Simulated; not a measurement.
# GeSb: the cost of one run

Computed with an electronic-structure code (DFT PBE+D3(BJ), scalar-relativistic, plane waves, PAW, unless a step's input says otherwise).

6 further runs of the same task are left out: 6 set aside as unsound or not needed.

## 1. Starting point

The structure is trigonal, space group P3m1 (No. 156). Conventional cell: a = 4.046 Å, b = 4.046 Å, c = 19.834 Å, α = 90.00°, β = 90.00°, γ = 120.00°. Around Ge (site symmetry 3m) lie 3 Ge at 2.43 Å. Sb (site symmetry 3m) has 3 Sb at 2.86 Å as nearest neighbours.

Coordinates:

```
Ge Sb
1.0
     4.04577    0.00000    0.00000
    -2.02289    3.50374    0.00000
     0.00000    0.00000   19.83420
Ge Sb
2 2
Direct
  0.33333 0.66666 0.26138
  0.66667 0.33333 0.22688
  0.99999 0.99999 0.54624
  0.33333 0.66666 0.46305
```

## 2. Setting up the map

Atoms count from 1 in the order of the input.

The upper layer of a bilayer is slid over the lower one; relaxed at each slide: nothing; the origin of the map has Sb4 above Ge1; the distance between the facing planes is held at 4.00 Å.

The axes are (1) slide of the upper layer along the first cell vector, from Sb4 above Ge1: 9 values from 0.000 to 0.889, periodic; (2) slide of the upper layer along the second cell vector, from Sb4 above Ge1: 9 values from 0.000 to 0.889, periodic.

Nothing else is relaxed. Points are written as (first, second).

The two vectors of the plane (Å): (4.046, 0.000, 0.000); (-2.023, 3.504, 0.000).

## 3. Point (0/9, 0/9) of the map's two axes

File input.yaml:

```yaml
crystal:
  lattice:
    - [4.0457716196, 0.0, 0.0]
    - [-2.0228858098, 3.5037410005, 0.0]
    - [0.0, 0.0, 19.8342000257]
  atoms:
    - { symbol: Ge, position: [0.3333333333, 0.6666666667, 0.2613798898] }
    - { symbol: Ge, position: [0.6666666667, 0.3333333333, 0.2268808419] }
    - { symbol: Sb, position: [0.0, 1.0, 0.5462383162] }
    - { symbol: Sb, position: [0.3333333333, 0.6666666667, 0.4630517493] }
basis:
  ecutwfc: 420
kpoints:
  mp_grid: { grid: [9, 9, 1] }
hamiltonian:
  xc: pbe
  pseudopotentials: { kind: paw, paw: { folder: soft_1 } }
  dispersion: d3bj
scf:
  occupations: { method: gaussian, width: 0.1 }
output:
  forces: true
  eigenvalues: true
efield:
  axis: 3
  dipole_correction: true
  ramp_width: 0.04
```

On the command line:

```bash
> dft run input.yaml --threads 1 --pin off --max-ram 3072MiB --backend cpu --events-out ev --progress --plain --runs-dir out
```

Q: Estimate wall time and peak memory on 1 thread of Intel Xeon Platinum 8375C at 2.90GHz (Ice Lake), shared host.

About 11 s, with a peak of 0.51 GiB.
